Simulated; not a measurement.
# Rb2NaFeF6 (database structure, charge +1): how the settings move a single-point run

Aim: see which settings change the result for Rb2NaFeF6 (database structure, charge +1), by how much, and at what cost.

Method: reference: DFT PBEsol, plane waves, PAW, scalar-relativistic, no spin polarisation.

1 further run of the same task is left out (it didn't finish).

**1. The starting structure**

The structure is cubic, space group Fm-3m (No. 225). Conventional cell: a = 8.462 Å, b = 8.462 Å, c = 8.462 Å, α = 90.00°, β = 90.00°, γ = 90.00°. Around Fe (site symmetry m-3m) lie 6 F at 1.93 Å. F (site symmetry 4mm) is surrounded by 1 Fe at 1.93 Å and 1 Na at 2.30 Å. Around Rb (site symmetry -43m) lie 12 F at 3.00 Å. Na (site symmetry m-3m) is surrounded by 6 F at 2.30 Å.

Structure file:

```cif
data_structure
_symmetry_space_group_name_H-M 'P 1'
_symmetry_Int_Tables_number 1
_cell_length_a 5.9838
_cell_length_b 5.9838
_cell_length_c 5.9838
_cell_angle_alpha 60.000
_cell_angle_beta 60.000
_cell_angle_gamma 60.000
_cell_volume 151.50
loop_
_atom_site_label
_atom_site_type_symbol
_atom_site_fract_x
_atom_site_fract_y
_atom_site_fract_z
_atom_site_occupancy
Fe1 Fe 0.00000 0.00000 0.00000 1
F1 F 0.77160 0.22840 0.22840 1
F2 F 0.22840 0.77160 0.22840 1
F3 F 0.22840 0.77160 0.77160 1
F4 F 0.77160 0.22840 0.77160 1
F5 F 0.22840 0.22840 0.77160 1
F6 F 0.77160 0.77160 0.22840 1
Rb1 Rb 0.25000 0.25000 0.25000 1
Rb2 Rb 0.75000 0.75000 0.75000 1
Na1 Na 0.50000 0.50000 0.50000 1
```

**2. The reference run**

File input.yaml:

```yaml
crystal:
  lattice:
    - [0.0, 4.23119, 4.23119]
    - [4.23119, 0.0, 4.23119]
    - [4.23119, 4.23119, 0.0]
  atoms:
    - { symbol: Fe, position: [0.0, 0.0, 0.0] }
    - { symbol: F, position: [0.7716, 0.2284, 0.2284] }
    - { symbol: F, position: [0.2284, 0.7716, 0.2284] }
    - { symbol: F, position: [0.2284, 0.7716, 0.7716] }
    - { symbol: F, position: [0.7716, 0.2284, 0.7716] }
    - { symbol: F, position: [0.2284, 0.2284, 0.7716] }
    - { symbol: F, position: [0.7716, 0.7716, 0.2284] }
    - { symbol: Rb, position: [0.25, 0.25, 0.25] }
    - { symbol: Rb, position: [0.75, 0.75, 0.75] }
    - { symbol: Na, position: [0.5, 0.5, 0.5] }
  symmetry: { tolerance: 0.0003 }
kpoints:
  mp_grid: { grid: [4, 4, 4], shift: [0, 0, 0] }
magnetization:
  spin_polarized: false
scf:
  occupations: { method: fermi_dirac }
hamiltonian:
  pseudopotentials: { kind: paw }
  xc: pbesol
total_charge: 1
basis:
  ecutwfc: 420
output:
  forces: true
  stress: true
  eigenvalues: true
```

On the command line:

```console
$ dft run input.yaml --threads 1 --pin off --max-ram 2560MiB --backend cpu --events-out ev --progress --plain --runs-dir out
```

**3. Changed: hubbard.sites [{species: Fe, l: d, u_eff: 4.0}], hubbard.double_counting fll, ecutwfc 22.0 Ry**

Edit input.yaml of step 2 so:

```diff
@@ -26,5 +26,6 @@
   xc: pbesol
+  hubbard: { sites: [{ species: Fe, l: d, u_eff: 4.0 }], double_counting: fll }
 total_charge: 1
 basis:
-  ecutwfc: 420
+  ecutwfc: "22.0 Ry"
 output:
```

**4. Changing settings: mixing.algorithm msr1, mixing.beta 0.9, mixing.ndim 8**

Edit input.yaml of step 2 so:

```diff
@@ -23,2 +23,3 @@
   occupations: { method: fermi_dirac }
+  mixing: { algorithm: msr1, beta: 0.9, ndim: 8 }
 hamiltonian:
@@ -33 +34,5 @@
   eigenvalues: true
+  write_density: true
+  write_potential: true
+  elf: true
+  volumetric_format: npy
```

**5. Variant: chi_scale 0.1**

Edit input.yaml of step 2 so:

```diff
@@ -23,2 +23,3 @@
   occupations: { method: fermi_dirac }
+  initial_density: { chi_scale: 0.1 }
 hamiltonian:
```

Before running it: what results should come out? Wanted: for each run, ending; energy change; pressure; gap; force.

As calculated:

| run | ending | energy change | pressure (GPa) | gap (eV) | force (eV/Å) | cycles | time |
| --- | --- | --- | --- | --- | --- | --- | --- |
| reference | converged | 0 | -3.4 | 0.00 | 2.04 | 10 | 6.6 s |
| 1: hubbard.sites [{species: Fe, l: d, u_eff: 4.0}], hubbard.double_counting fll, ecutwfc 22.0 Ry | converged | +846.1 meV/atom (U changed: no physical gain or loss) | -3.6 | 0.00 | 2.04 | 16 | 8.1 s |
| 2: mixing.algorithm msr1, mixing.beta 0.9, mixing.ndim 8 | converged | 0.0 meV/atom | -3.4 | 0.00 | 2.04 | 10 | 8.1 s |
| 3: chi_scale 0.1 | converged | 0.0 meV/atom | -3.4 | 0.00 | 2.04 | 12 | 7.5 s |

Times don't compare one to one where runs were asked for different outputs or read a saved state (see the inputs); cycles may leave out searches for a lower state.

Residual by cycle in the longest SCF loop of each run; runs are numbered as in the table. The quantity is the density residual dr2, in eV.

| cycle | reference | run 1 | run 2 | run 3 |
| --- | --- | --- | --- | --- |
| 1 | 1.23 | 268 | 1.23 | 260 |
| 2 | 0.207 | 367 | 0.217 | 48.1 |
| 4 | 0.0226 | 2.42 | 0.0209 | 14.9 |
| 5 | 0.015 | 6.08 | 0.013 | 0.441 |
| 6 | 0.00468 | 4.32 | 0.00398 | 0.0398 |
| 8 | 5.1e-7 | 0.124 | 3.1e-6 | 0.00485 |
| 9 | 6.5e-7 | 0.0581 | 7.6e-7 | 2.4e-5 |
| 11 | - | 0.00656 | - | 4.7e-7 |
| 12 | - | 2.7e-5 | - | 9.6e-8 |
| 13 | - | 3.1e-5 | - | - |
| 15 | - | 3.0e-7 | - | - |
| 16 | - | 4.1e-8 | - | - |

Of the converged runs whose energies compare with the reference's, none moves it noticeably. Run 1 ran under the cutoff that the potentials recommend, as the log warns, so basis error is mixed into its values. A changed U is a change of model: its shifts are not errors of convergence. The reference leaves spin out although Fe can carry a moment, so its state need not be the lowest.

The reference has limits of its own: its mesh is coarse for a cell with so small a gap or none; the charged cell sits in a uniform background, which enters energy and pressure; the cell is far from equilibrium (-3 GPa, forces up to 2.0 eV/Å), so its values aren't those of the relaxed material.

Run times: 4 of the runs behind this (inputs of 10 atoms) took 6.6 to 8.1 s of wall time each, on one thread of Arm Neoverse V2. The hosts were shared, so the times are rough. The program was a development build.
